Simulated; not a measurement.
# MgO: the cost of one run

Program: an electronic-structure code. Level of theory: DFT PBE, scalar-relativistic, plane waves, PAW. These are calculated values, not measurements.

29 further runs of the same task are left out: 29 set aside as unsound or not needed. Runs told in other sessions of the task aren't counted.

**1. Starting point**

Symmetry: P-6m2, No. 187, hexagonal system. The conventional cell has a = 3.179 Å, b = 3.179 Å, c = 28.000 Å, α = 90.00°, β = 90.00°, γ = 120.00°. Around Mg (site symmetry -6m2) lie 3 O at 1.84 Å. O (site symmetry -6m2) is surrounded by 3 Mg at 1.84 Å.

Structure file:

```cif
data_structure
_symmetry_space_group_name_H-M 'P 1'
_symmetry_Int_Tables_number 1
_cell_length_a 3.1790
_cell_length_b 3.1790
_cell_length_c 28.0000
_cell_angle_alpha 90.000
_cell_angle_beta 90.000
_cell_angle_gamma 120.000
_cell_volume 245.06
loop_
_atom_site_label
_atom_site_type_symbol
_atom_site_fract_x
_atom_site_fract_y
_atom_site_fract_z
_atom_site_occupancy
Mg1 Mg 0.33333 0.66667 0.50000 1
O1 O 0.66667 0.33333 0.50000 1
```

This is the geometry of the first run shown, built on a cell relaxed beforehand with the same method.

**2. The scan**

Atoms count from 1 in the order of the input.

The lattice constant and the buckling of a sheet are varied, nothing relaxed.

First coordinate, lattice constant a of the sheet (both vectors scaled alike): 8 values from 3.137 to 3.434 Å. Second coordinate, buckling: height of Mg1 above O2: 8 values from 0.000 to 1.000 Å.

Nothing else is relaxed. Points are written as (first, second).

**3. Point (3.179 Å, 0.000 Å)**

The sheet is isolated along c: the input cuts the Coulomb interaction between periodic copies.

input.yaml

```yaml
crystal:
  lattice:
    - [3.179, 0.0, 0.0]
    - [-1.5895, 2.7530947586, 0.0]
    - [0.0, 0.0, 28.0]
  atoms:
    - { symbol: Mg, position: [0.3333333333, 0.6666666667, 0.5] }
    - { symbol: O, position: [0.6666666667, 0.3333333333, 0.5] }
  periodic: [true, true, false]
basis:
  ecutwfc: 420
kpoints:
  mp_grid: { grid: [9, 9, 1] }
hamiltonian:
  xc: pbe
  pseudopotentials: { kind: paw, paw: { folder: soft_1 } }
scf:
  occupations: { method: gaussian, width: 0.02 }
output:
  forces: true
  stress: true
  eigenvalues: true
```

The run is started by

```console
dft run input.yaml --threads 1 --pin off --max-ram 3072MiB --backend cpu --events-out ev --progress --plain --runs-dir out
```

Q: Estimate wall time and peak memory on 1 thread of Arm Neoverse V1, shared host.

About 4.6 s, with a peak of 0.38 GiB.
